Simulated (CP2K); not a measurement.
**HF/3-21G run of CH2BrF (bromofluoromethane)**

What is the energy change on altering one bond length of CH2BrF (bromofluoromethane) at HF/3-21G? 

The results are computed with CP2K 2026.2.

### 1 The system as given

CH2BrF: 5 atoms, total charge 0, spin state singlet. As SMILES, `FCBr`. The coordinates come from a PBE0-D4/def2-TZVP relaxation.

Bond lengths: F1–C2 1.352 Å, C2–Br3 1.935 Å, C2–H4 1.088 Å, C2–H5 1.088 Å. Angles: F1–C2–Br3 110.7°, F1–C2–H4 109.8°, F1–C2–H5 109.8°, Br3–C2–H4 106.9°, Br3–C2–H5 106.9°, H4–C2–H5 112.8°.

### 2 A single-point energy at HF/3-21G

The input, run.inp:

```
&global
 project run
 run_type ENERGY
 print_level MEDIUM
&end global

&force_eval
 method QS
 &dft
  basis_set_file_name ./3_21g.basis
  potential_file_name POTENTIAL
  charge 0
  multiplicity 1
  &qs
   method GAPW
   eps_default 1.0E-10
  &end qs
  &mgrid
   cutoff 280
   rel_cutoff 50
   ngrids 4
  &end mgrid
  &poisson
   periodic NONE
   poisson_solver MULTIPOLE
  &end poisson
  &scf
   scf_guess ATOMIC
   eps_scf 1.0E-06
   max_scf 40
   &ot ON
    minimizer DIIS
    preconditioner FULL_ALL
   &end ot
   &outer_scf
    eps_scf 1.0E-06
    max_scf 10
   &end outer_scf
  &end scf
  &xc
   &xc_functional NONE
   &end xc_functional
   &hf
    fraction 1
    &screening
     eps_schwarz 1.0E-10
     screen_on_initial_p F
    &end screening
    &interaction_potential
     potential_type COULOMB
    &end interaction_potential
    &memory
     max_memory 1050
    &end memory
   &end hf
  &end xc
  &print
   &moments
    periodic F
    reference COM
    max_moment 1
   &end moments
   &mo_cubes
    nlumo 3
    nhomo -1
    write_cube F
   &end mo_cubes
   &lowdin ON
   &end lowdin
   &hirshfeld OFF
   &end hirshfeld
  &end print
 &end dft
 &subsys
  &cell
   abc [angstrom] 9.4 8.9 8.9
   periodic NONE
  &end cell
  &coord
   UNIT bohr
   F      1.2980529     2.2123024     0.3080254
   C      0.2834589    -0.1260447     0.1447530
   Br    -2.9194379    -0.0236216    -1.6160938
   H      1.5263318    -1.3485086    -0.9456190
   H     -0.0939194    -0.8532113     2.0306997
  &end coord
  &topology
   &center_coordinates
   &end center_coordinates
  &end topology
  &kind F
   basis_set 3-21G
   potential ALL
   lebedev_grid 194
   radial_grid 100
  &end kind
  &kind C
   basis_set 3-21G
   potential ALL
   lebedev_grid 194
   radial_grid 100
  &end kind
  &kind Br
   basis_set 3-21G
   potential ALL
   lebedev_grid 194
   radial_grid 100
  &end kind
  &kind H
   basis_set 3-21G
   potential ALL
   lebedev_grid 194
   radial_grid 100
  &end kind
 &end subsys
&end force_eval
```

Command:

```console
$ OMP_NUM_THREADS=1 cp2k.psmp -i run.inp -o run.out
```

The program printed:

```text
CP2K| version string:                                       CP2K version 2026.2
[...]
 GLOBAL| Method name                                                        CP2K
[...]
 GLOBAL| Run type                                                         ENERGY
[...]
 DFT| Spin restricted Kohn-Sham (RKS) calculation                            RKS
 DFT| Multiplicity                                                             1
[...]
 DFT| Charge                                                                   0
[...]
 QS| Method:                                                                GAPW
[...]
 QS| Density cutoff [a.u.]:                                                140.0
[...]
 QS| Relative density cutoff [a.u.]:                                        25.0
[...]
                             - Atoms:                                          5
[...]
                             - Spherical basis functions:                     44
[...]
 Number of electrons:                                                         52
[...]
     1 OT DIIS     0.15E+00    1.4     0.75255641     -2618.8168426332 -2.62E+03
[...]
    17 OT DIIS     0.15E+00    0.2     0.00000071     -2697.7519459056 -5.75E-09
  *** SCF run converged in    17 steps ***
[...]
  Overlap energy of the core charge distribution:               0.00000197005648
  Self energy of the core charge distribution:               -827.62932406758966
  Core Hamiltonian energy:                                  -2073.80837457101234
  Hartree energy:                                             149.37393386957731
  Exchange-correlation energy:                                  0.00000000000000
  Hartree-Fock Exchange energy:                              -105.62453987609770
[...]
                     Mulliken Population Analysis
 #  Atom  Element  Kind  Atomic population                           Net charge
       1     F        1          9.379439                             -0.379439
       2     C        2          6.198157                             -0.198157
       3     Br       3         34.938473                              0.061527
       4     H        4          0.742473                              0.257527
       5     H        4          0.741457                              0.258543
 # Total charge                             52.000000                 -0.000000
[...]
  Dipole moment [Debye]
    X=  0.7661845E+00 Y= -0.1991782E+01 Z=  0.7554293E+00  Total=      2.2638255
[...]
 HOMO - LUMO gap [eV] :   15.516441
 ENERGY| Total FORCE_EVAL ( QS ) energy [hartree]          -2697.751945905596131
[...]
```

Run time: 14 s. Hardware: 1 thread of Arm Neoverse V1, shared host; peak memory 0.41 GiB.

### 3 The distorted shape at the same level

The input, job.inp:

```
&GLOBAL
  PROJECT_NAME job
  RUN_TYPE ENERGY
  PRINT_LEVEL MEDIUM
&END GLOBAL
&FORCE_EVAL
  METHOD QUICKSTEP
  &DFT
    BASIS_SET_FILE_NAME ./3_21g.basis
    POTENTIAL_FILE_NAME POTENTIAL
    &QS
      METHOD GAPW
      EPS_DEFAULT 1.0E-10
    &END QS
    &MGRID
      CUTOFF 280
      REL_CUTOFF 50
      NGRIDS 4
    &END MGRID
    &POISSON
      PERIODIC NONE
      POISSON_SOLVER MULTIPOLE
    &END POISSON
    &SCF
      SCF_GUESS ATOMIC
      EPS_SCF 1.0E-07
      MAX_SCF 100
      ADDED_MOS 10
      &DIAGONALIZATION
        ALGORITHM STANDARD
      &END DIAGONALIZATION
      &MIXING
        METHOD DIRECT_P_MIXING
        ALPHA 0.4
      &END MIXING
    &END SCF
    &XC
      &XC_FUNCTIONAL NONE
      &END XC_FUNCTIONAL
      &HF
        FRACTION 1
        &SCREENING
          EPS_SCHWARZ 1.0E-10
        &END SCREENING
        &MEMORY
          MAX_MEMORY 1050
        &END MEMORY
      &END HF
    &END XC
    &PRINT
      &MOMENTS
        PERIODIC F
        REFERENCE COM
        MAX_MOMENT 1
      &END MOMENTS
      &MO ON
        ENERGIES T
        OCCUPATION_NUMBERS T
        NDIGITS 6
        &EACH
          QS_SCF 0
        &END EACH
        ADD_LAST NUMERIC
      &END MO
      &LOWDIN ON
      &END LOWDIN
      &HIRSHFELD OFF
      &END HIRSHFELD
    &END PRINT
  &END DFT
  &SUBSYS
    &CELL
      ABC 9.7 9.2 8.9
      PERIODIC NONE
    &END CELL
    &COORD
      UNIT bohr
      F      0.6765730     2.8235778     0.8532510
      C     -0.3380210     0.4852306     0.6899787
      Br    -3.5409178     0.5876538    -1.0708681
      H      1.5263318    -1.3485086    -0.9456190
      H     -0.7153993    -0.2419360     2.5759254
    &END COORD
    &TOPOLOGY
      &CENTER_COORDINATES
      &END CENTER_COORDINATES
    &END TOPOLOGY
    &KIND F
      BASIS_SET 3-21G
      POTENTIAL ALL
      LEBEDEV_GRID 194
      RADIAL_GRID 100
    &END KIND
    &KIND C
      BASIS_SET 3-21G
      POTENTIAL ALL
      LEBEDEV_GRID 194
      RADIAL_GRID 100
    &END KIND
    &KIND Br
      BASIS_SET 3-21G
      POTENTIAL ALL
      LEBEDEV_GRID 194
      RADIAL_GRID 100
    &END KIND
    &KIND H
      BASIS_SET 3-21G
      POTENTIAL ALL
      LEBEDEV_GRID 194
      RADIAL_GRID 100
    &END KIND
  &END SUBSYS
&END FORCE_EVAL
```

Command:

```console
$ OMP_NUM_THREADS=1 cp2k.psmp -i job.inp > job.out 2>&1
```

The program printed:

```text
CP2K| version string:                                       CP2K version 2026.2
[...]
 GLOBAL| Method name                                                        CP2K
[...]
 GLOBAL| Run type                                                         ENERGY
[...]
 DFT| Spin restricted Kohn-Sham (RKS) calculation                            RKS
 DFT| Multiplicity                                                             1
[...]
 DFT| Charge                                                                   0
[...]
 QS| Method:                                                                GAPW
[...]
 QS| Density cutoff [a.u.]:                                                140.0
[...]
 QS| Relative density cutoff [a.u.]:                                        25.0
[...]
                             - Atoms:                                          5
[...]
                             - Spherical basis functions:                     44
[...]
 Number of electrons:                                                         52
[...]
     1 P_Mix/Diag. 0.40E+00    1.4     0.50986259     -2697.8602209862 -2.70E+03
[...]
    16 DIIS/Diag.  0.33E-06    0.2     0.00000008     -2697.6645042589 -9.09E-13
  *** SCF run converged in    16 steps ***
[...]
  Overlap energy of the core charge distribution:               0.00000104845579
  Self energy of the core charge distribution:               -827.62932406758966
  Core Hamiltonian energy:                                  -2074.19849857932468
  Hartree energy:                                             149.72307417274718
  Exchange-correlation energy:                                  0.00000000000000
  Hartree-Fock Exchange energy:                              -105.45622062439162
[...]
                     Mulliken Population Analysis
 #  Atom  Element  Kind  Atomic population                           Net charge
       1     F        1          9.366203                             -0.366203
       2     C        2          6.097598                             -0.097598
       3     Br       3         34.905079                              0.094921
       4     H        4          0.901903                              0.098097
       5     H        4          0.729218                              0.270782
 # Total charge                             52.000000                 -0.000000
[...]
  Dipole moment [Debye]
    X=  0.3095169E+00 Y= -0.1678784E+01 Z=  0.8758346E+00  Total=      1.9186463
 ENERGY| Total FORCE_EVAL ( QS ) energy [hartree]          -2697.664504258919806
[...]
```

Run time: 5.1 s. Hardware: 1 thread of Arm Neoverse V1, shared host; peak memory 0.44 GiB.

### 4 Outcome

At HF/3-21G:

| quantity | value |
| --- | --- |
| first shape: total energy | -2697.75195 Eh |
| first shape: dipole moment | 2.26 D |
| first shape: HOMO energy | -11.11 eV |
| first shape: LUMO energy | 4.40 eV |
| first shape: HOMO–LUMO gap | 15.52 eV |
| distorted shape: total energy | -2697.66450 Eh |
| distorted shape: dipole moment | 1.92 D |
| distorted shape: HOMO energy | -10.79 eV |
| distorted shape: LUMO energy | 3.05 eV |
| distorted shape: HOMO–LUMO gap | 13.83 eV |
| energy change with the C2–H4 bond stretched from 1.088 to 1.632 Å | 2.379 eV |

**Reading.** With the C2–H4 bond stretched from 1.088 to 1.632 Å the energy rises by 2.38 eV (55 kcal/mol). The first shape isn't relaxed at this level, so the change isn't measured from a minimum. Mulliken charges (first shape) run from -0.38 on F1 to +0.26 on H5. Mulliken charges (distorted shape) run from -0.37 on F1 to +0.27 on H5; they depend strongly on the basis.
